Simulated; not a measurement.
# K2NaInP2: a Na atom hops into a vacancy

Aim: the barrier for Na21 to jump 3.37 Å into the empty Na site beside it, in a 2×1×1 supercell of K2NaInP2 with one Na atom removed. The band relaxes its own ends first.

Program: an electronic-structure code. Level of theory: DFT PBE, plane waves, PAW, scalar-relativistic, no spin polarisation. These are calculated values, not measurements.

## Step 1: Starting point

The cell holds 23 atoms (In4K8Na3P8): a = 13.460 Å, b = 6.752 Å, c = 8.940 Å, α = 67.81°, β = 112.11°, γ = 90.00°.

The empty site lies at (0.00, 0.00, 11.81) Å, and Na21 starts at (0.02, -0.01, 8.45) Å. All atoms were shaken by about 0.02 Å to break the symmetry.

Its coordinates follow in the input file.

## Step 2: The band

crystal.atoms is the first end and neb.final_atoms the second, which differs in Na21 alone.

The input, input.yaml:

```yaml
crystal:
  lattice:
    - [0.0, 0.0, 13.459796]
    - [6.751834, 0.0, 0.0]
    - [3.375917, 7.563354, -3.364949]
  atoms:
    - { symbol: K, position: [0.40831446, 0.41381688, 0.64301629] }
    - { symbol: K, position: [0.08904781, 0.58460848, 0.35423298] }
    - { symbol: K, position: [0.33774486, 0.05935683, 0.35525636] }
    - { symbol: K, position: [0.15896019, 0.94179911, 0.64413573] }
    - { symbol: P, position: [0.29916349, 0.61544213, 0.19212684] }
    - { symbol: P, position: [0.20105272, 0.38711306, 0.79876669] }
    - { symbol: P, position: [0.45081827, 0.81241836, 0.80532972] }
    - { symbol: P, position: [0.05062856, 0.18178223, 0.19642195] }
    - { symbol: Na, position: [0.12435674, -0.00299516, 0.00333541] }
    - { symbol: Na, position: [0.37575738, -0.0003907, 0.00384813] }
    - { symbol: In, position: [0.37232435, 0.49962348, -0.00408087] }
    - { symbol: In, position: [0.12506332, 0.49672822, 0.00400402] }
    - { symbol: K, position: [0.91125448, 0.41693556, 0.64997392] }
    - { symbol: K, position: [0.58871538, 0.58955725, 0.35599157] }
    - { symbol: K, position: [0.83709892, 0.0602522, 0.35096889] }
    - { symbol: K, position: [0.66162467, 0.93619344, 0.64832056] }
    - { symbol: P, position: [0.79817379, 0.6142287, 0.19330083] }
    - { symbol: P, position: [0.70050306, 0.38470997, 0.80130934] }
    - { symbol: P, position: [0.95200705, 0.81288588, 0.80336722] }
    - { symbol: P, position: [0.55052315, 0.18427996, 0.19551754] }
    - { symbol: Na, position: [0.62727699, 0.00359411, -0.0006675] }
    - { symbol: In, position: [0.87493171, 0.50113886, 0.00174077] }
    - { symbol: In, position: [0.62571545, 0.49877819, -0.00075839] }
kpoints:
  mp_grid: { grid: [1, 2, 2] }
magnetization:
  spin_polarized: false
scf:
  occupations: { method: fermi_dirac, width: 0.1 }
hamiltonian:
  pseudopotentials: { kind: paw }
  xc: pbe
basis:
  ecutwfc: 420
neb:
  images: 3
  relax_end_points: true
  climbing: true
  f_tol: 0.05
  max_iterations: 40
  order_check: false
  final_atoms:
    - { symbol: K, position: [0.40831446, 0.41381688, 0.64301629] }
    - { symbol: K, position: [0.08904781, 0.58460848, 0.35423298] }
    - { symbol: K, position: [0.33774486, 0.05935683, 0.35525636] }
    - { symbol: K, position: [0.15896019, 0.94179911, 0.64413573] }
    - { symbol: P, position: [0.29916349, 0.61544213, 0.19212684] }
    - { symbol: P, position: [0.20105272, 0.38711306, 0.79876669] }
    - { symbol: P, position: [0.45081827, 0.81241836, 0.80532972] }
    - { symbol: P, position: [0.05062856, 0.18178223, 0.19642195] }
    - { symbol: Na, position: [0.12435674, -0.00299516, 0.00333541] }
    - { symbol: Na, position: [0.37575738, -0.0003907, 0.00384813] }
    - { symbol: In, position: [0.37232435, 0.49962348, -0.00408087] }
    - { symbol: In, position: [0.12506332, 0.49672822, 0.00400402] }
    - { symbol: K, position: [0.91125448, 0.41693556, 0.64997392] }
    - { symbol: K, position: [0.58871538, 0.58955725, 0.35599157] }
    - { symbol: K, position: [0.83709892, 0.0602522, 0.35096889] }
    - { symbol: K, position: [0.66162467, 0.93619344, 0.64832056] }
    - { symbol: P, position: [0.79817379, 0.6142287, 0.19330083] }
    - { symbol: P, position: [0.70050306, 0.38470997, 0.80130934] }
    - { symbol: P, position: [0.95200705, 0.81288588, 0.80336722] }
    - { symbol: P, position: [0.55052315, 0.18427996, 0.19551754] }
    - { symbol: Na, position: [0.87776729, -0.00050449, 0.00035971] }
    - { symbol: In, position: [0.87493171, 0.50113886, 0.00174077] }
    - { symbol: In, position: [0.62571545, 0.49877819, -0.00075839] }
```

Command:

```console
> dft run input.yaml --threads 4 --pin off --max-ram 8192MiB --backend cpu --events-out ev --progress --plain --runs-dir out
```

Output (excerpt; [...] marks lines left out):

```text
Warning: neb: disabling space-group detection — the band's intermediate images generally break the endpoint symmetry, so no spatial operation reduces the k-mesh or symmetrises the density, except that a semilocal band can use its path's symmetry ahead of convergence; time reversal is [...]
Warning: RAYON_NUM_THREADS=4 ignored (pool sized by the plan → 4); use --threads N
[...]
Pseudopotentials: kind: paw
Pseudopotential: K, paw, valence charge 9, recommended cutoff 420 eV (normal), K.paw
Pseudopotential: P, paw, valence charge 5, recommended cutoff 420 eV (normal), P.paw
Pseudopotential: Na, paw, valence charge 9, recommended cutoff 420 eV (normal), Na.paw
Pseudopotential: In, paw, valence charge 13, recommended cutoff 420 eV (normal), In.paw
Functional definition: PBE
[...]
parallel-image band execution: 2 concurrent image workers
NEB image 0
Crystal: 23 atoms, lattice volume = 687.345 Å³
Basis set: ecut = 420 eV, 13437 PW (Γ), exchange–correlation on 180×96×120 points (8 copies of the dense FFT grid, shifted against one another)
Bands: 119, of which v1, the nominal top of the filled ones, is band 96 counted from 1 (95 counted from 0)
Symmetry: 1 space group operations
k-points: 4
[...]
SCF iter   1: F=—  HF=-45207.137105 eV  |F-HF|=—  |Δ(HF+E_count)|=         —  Δρ=1.69e-3  dr2=9.32e-2  ethr=1.77e-3  ⟨swp⟩=10.5  Hψ=2526  notcnv=0  defer=1
[...]
NSCF: frozen V_eff on 4 k-points
NEB image 4
[...]
NSCF: frozen V_eff on 4 k-points
NEB end point (image 0): max|allowed force component| = 3.280e-1 eV/Å (the criterion of neb.relax_end_points is 1.000e-2)
NEB end point (image 4): max|allowed force component| = 4.598e-1 eV/Å (the criterion of neb.relax_end_points is 1.000e-2)
NEB image 0, for its relaxation
[...]
NEB image 0, for its relaxation
[...]
SCF iter   3: F=—  HF=-45207.296242 eV  |F-HF|=—  |Δ(HF+E_count)|=   2.38e-2  Δρ=7.18e-4  dr2=1.26e-2  ethr=4.19e-5  ⟨swp⟩=2.0  Hψ=764  notcnv=0  defer=35
```

## Step 3: The log goes on

The log, continued (excerpt; [...] marks lines left out):

```text
SCF iter   4: F=—  HF=-45207.294482 eV  |F-HF|=—  |Δ(HF+E_count)|=   1.76e-3  Δρ=2.29e-4  dr2=1.82e-3  ethr=6.60e-6  ⟨swp⟩=2.0  Hψ=703  notcnv=0  defer=35
[...]
NEB image 0, for its relaxation
[...]
NEB image 0, for its relaxation
[...]
NEB image 0, for its relaxation
[...]
NEB image 0
[...]
NSCF: frozen V_eff on 4 k-points
NEB end point (image 0): relaxed in 31 SCF iterations, 0.231538 eV lower, largest move of an atom 0.319 Å; not tested for a saddle point
NEB image 4, for its relaxation
[...]
NEB image 4, for its relaxation
[...]
NEB image 4, for its relaxation
[...]
NEB image 4, for its relaxation
[...]
NEB image 4, for its relaxation
[...]
SCF iter   3: F=—  HF=-45207.350485 eV  |F-HF|=—  |Δ(HF+E_count)|=   2.07e-4  Δρ=3.23e-5  dr2=1.61e-5  ethr=3.72e-7  ⟨swp⟩=2.0  Hψ=745  notcnv=0  defer=35
```

## Step 4: The output, continued

Output, continued (excerpt; [...] marks lines left out):

```text
SCF iter   4: F=—  HF=-45207.350512 eV  |F-HF|=—  |Δ(HF+E_count)|=   2.66e-5  Δρ=1.00e-5  dr2=1.36e-6  ethr=8.43e-9  ⟨swp⟩=3.0  Hψ=784  notcnv=0  defer=35
[...]
NEB image 4
[...]
NSCF: frozen V_eff on 4 k-points
NEB end point (image 4): relaxed in 32 SCF iterations, 0.272976 eV lower, largest move of an atom 0.315 Å; not tested for a saddle point
NEB image 1
[...]
NEB image 2
[...]
NEB image 3
[...]
SCF iter   8: F=-45206.997691 eV  HF=-45206.997691 eV  |F-HF|=6.29e-9  |Δ(HF+E_count)|=  3.64e-10  Δρ=1.12e-6  dr2=1.62e-8  ethr=5.24e-11  ⟨swp⟩=4.5  Hψ=1358  notcnv=0
[...]
NEB iter   1: max|band force component| = 7.333e-1 eV/Å  barrier→ = 0.7058 eV  barrier← = 0.7059 eV  Δτ_max = 0.1306 Å  (46 SCF iters)
[...]
NEB iter   4: max|band force component| = 1.275e-1 eV/Å  barrier→ = 0.3918 eV  barrier← = 0.3918 eV  CI = image 2  Δτ_max = 0.0253 Å  (21 SCF iters)
[...]
    - { symbol: K, position: [0.9075219624703289, 0.3806139654482296, 0.6737814037815385] }
    - { symbol: K, position: [0.5921459924997474, 0.6185253397098054, 0.32585677675421054] }
    - { symbol: K, position: [0.8441720540157281, 0.0465493819601214, 0.37206974667771137] }
    - { symbol: K, position: [0.6555428882320653, 0.952582398568688, 0.6275372247805449] }
    - { symbol: P, position: [0.8036693398960804, 0.5700681663086553, 0.21968791812985894] }
    - { symbol: P, position: [0.6960113494272453, 0.42907510403039884, 0.779964079873855] }
    - { symbol: P, position: [0.9521645470731527, 0.8064125831610156, 0.8077958300504456] }
    - { symbol: P, position: [0.5475100889947786, 0.19270956174028017, 0.19182379807627176] }
    - { symbol: Na, position: [0.7498469916611039, -0.0004350028864580553, -0.00019050049818445663] }
    - { symbol: In, position: [0.8752963374269996, 0.4988087469540676, 0.002716804227178177] }
    - { symbol: In, position: [0.6243833965281028, 0.5003402872479163, -0.003066018437833939] }
```

Run time: 2.1 min. Hardware: 4 threads of Intel Xeon Platinum 8488C (Sapphire Rapids), shared host; peak memory 2.6 GiB.

## Step 5: The band, image by image

Images 0 and 4 are the ends. Energies count from image 0; the path length is the program's own measure over all atoms.

| image | path (Å) | energy (eV) | Na21 x y z (Å) | band force (eV/Å) |
| --- | --- | --- | --- | --- |
| 0 | 0.000 | 0.0000 | -0.01 -0.03 8.52 | - |
| 1 | 0.870 | 0.1917 | -0.01 -0.02 9.24 | 0.016 |
| 2* | 1.740 | 0.3853 | 0.00 0.00 10.09 | 0.022 |
| 3 | 2.614 | 0.1903 | 0.00 0.02 10.95 | 0.015 |
| 4 | 3.488 | 0.0000 | 0.00 0.02 11.67 | - |

The star marks the climbing image.

image, energy (eV) and a bar:
```
        0      0.000 
        1      0.192 ###############
        2      0.385 ##############################
        3      0.190 ###############
        4      0.000
```

The top of the band by iteration:

| iteration | highest image above image 0 (eV) | largest band force (eV/Å) |
| --- | --- | --- |
| 1 | 0.7058 | 0.733 |
| 2 | 0.4761 | 0.256 |
| 3 | 0.4055 | 0.204 |
| 4 | 0.3918 | 0.128 |
| 5 | 0.3853 | 0.022 |

Positions of all images (Å):

```xyz
23
Lattice="0.000 0.000 13.460 6.752 0.000 0.000 3.376 7.563 -3.365" Properties=species:S:1:pos:R:3 pbc="T T T" image=0 dE=0.0000
K     5.050    4.866    3.331
K     5.246    2.562   -0.212
K     1.674    2.694    3.395
K     8.543    4.907   -0.002
P     4.848    1.472    3.377
P     5.298    6.072    0.014
P     8.224    6.088    3.350
P     2.004    1.516    0.043
Na   -0.011    0.023    1.568
Na    0.016   -0.002    5.046
In    3.383   -0.002    5.046
In    3.369   -0.003    1.698
K     4.783    5.057    9.904
K     5.166    2.653    6.729
K     1.407    2.504   10.282
K     8.622    4.998    6.939
P     4.716    1.530   10.049
P     5.380    6.044    6.684
P     8.092    6.031   10.138
P     1.921    1.488    6.712
Na   -0.011   -0.025    8.524
In    3.365   -0.001   11.776
In    3.369    0.000    8.394
23
Lattice="0.000 0.000 13.460 6.752 0.000 0.000 3.376 7.563 -3.365" Properties=species:S:1:pos:R:3 pbc="T T T" image=1 dE=0.1917
K     4.945    4.922    3.454
K     5.238    2.594   -0.193
K     1.615    2.656    3.355
K     8.531    4.924   -0.005
P     4.837    1.465    3.388
P     5.290    6.092   -0.005
P     8.209    6.076    3.381
P     1.984    1.519    0.018
Na   -0.010    0.038    1.570
Na    0.006   -0.033    5.111
In    3.373   -0.019    5.055
In    3.374    0.017    1.682
K     4.819    5.102    9.908
K     5.235    2.517    6.816
K     1.535    2.736   10.198
K     8.558    4.797    6.819
P     4.634    1.628   10.065
P     5.485    5.937    6.726
P     8.141    6.086   10.114
P     1.911    1.441    6.745
Na   -0.009   -0.018    9.243
In    3.379    0.016   11.764
In    3.369   -0.018    8.415
23
Lattice="0.000 0.000 13.460 6.752 0.000 0.000 3.376 7.563 -3.365" Properties=species:S:1:pos:R:3 pbc="T T T" image=2 dE=0.3853
K     4.901    4.949    3.514
K     5.220    2.612   -0.152
K     1.599    2.641    3.354
K     8.521    4.920    0.007
P     4.838    1.465    3.381
P     5.282    6.096   -0.019
P     8.164    6.051    3.357
P     1.956    1.509    0.004
Na   -0.011    0.038    1.587
Na    0.004   -0.040    5.139
In    3.371   -0.023    5.047
In    3.374    0.020    1.679
K     4.844    5.096    9.948
K     5.276    2.465    6.874
K     1.570    2.814   10.110
K     8.550    4.746    6.712
P     4.591    1.662   10.078
P     5.530    5.899    6.744
P     8.172    6.110   10.098
P     1.949    1.451    6.724
Na   -0.004   -0.001   10.093
In    3.377    0.021   11.772
In    3.368   -0.023    8.414
23
Lattice="0.000 0.000 13.460 6.752 0.000 0.000 3.376 7.563 -3.365" Properties=species:S:1:pos:R:3 pbc="T T T" image=3 dE=0.1903
K     4.883    4.967    3.555
K     5.175    2.639   -0.092
K     1.590    2.636    3.366
K     8.505    4.905    0.006
P     4.830    1.469    3.367
P     5.283    6.096   -0.027
P     8.136    6.041    3.344
P     1.911    1.484   -0.020
Na   -0.013    0.030    1.616
Na    0.003   -0.040    5.156
In    3.371   -0.019    5.045
In    3.372    0.016    1.672
K     4.886    5.043   10.006
K     5.302    2.459    6.913
K     1.563    2.763   10.002
K     8.586    4.825    6.623
P     4.636    1.624   10.095
P     5.487    5.933    6.756
P     8.209    6.120   10.076
P     1.980    1.475    6.708
Na    0.002    0.015   10.947
In    3.375    0.016   11.772
In    3.366   -0.019    8.422
23
Lattice="0.000 0.000 13.460 6.752 0.000 0.000 3.376 7.563 -3.365" Properties=species:S:1:pos:R:3 pbc="T T T" image=4 dE=0.0000
K     4.872    5.004    3.573
K     5.072    2.696    0.031
K     1.579    2.657    3.363
K     8.448    4.865   -0.035
P     4.824    1.489    3.346
P     5.273    6.090   -0.014
P     8.118    6.046    3.318
P     1.897    1.471    0.011
Na   -0.022   -0.001    1.681
Na    0.003   -0.023    5.154
In    3.376    0.003    5.029
In    3.362   -0.001    1.681
K     4.955    4.904   10.094
K     5.337    2.504    6.917
K     1.496    2.557    9.883
K     8.713    5.058    6.539
P     4.742    1.515   10.139
P     5.403    6.030    6.774
P     8.200    6.072   10.111
P     2.027    1.530    6.683
Na    0.003    0.021   11.668
In    3.376   -0.005   11.793
In    3.378   -0.001    8.411
```

## Step 6: Results

| quantity | value |
| --- | --- |
| relaxation of the ends | 0.232 eV lower, moves up to 0.32 Å; 0.273 eV lower, moves up to 0.32 Å |
| barrier forwards | 0.39 eV |
| barrier backwards | 0.39 eV |
| second end relative to first | 0.000 eV |
| highest image | 2 of 0 to 4, climbing |
| band iterations | 5 |

**Reading.** Along this path the system climbs 0.39 eV from the first end (15 kT at 300 K); with a typical attempt rate of 10^13 per second that is roughly 10^7 events a second. The ends differ by 1 meV at most. The input switches the test of curvatures off, so the top was not shown to be a first-order saddle. The top still moved by 7 meV in the last iteration, which bounds the digits to trust. The cell of 23 atoms is small, so the barrier is not converged with size. The k-mesh is coarse.
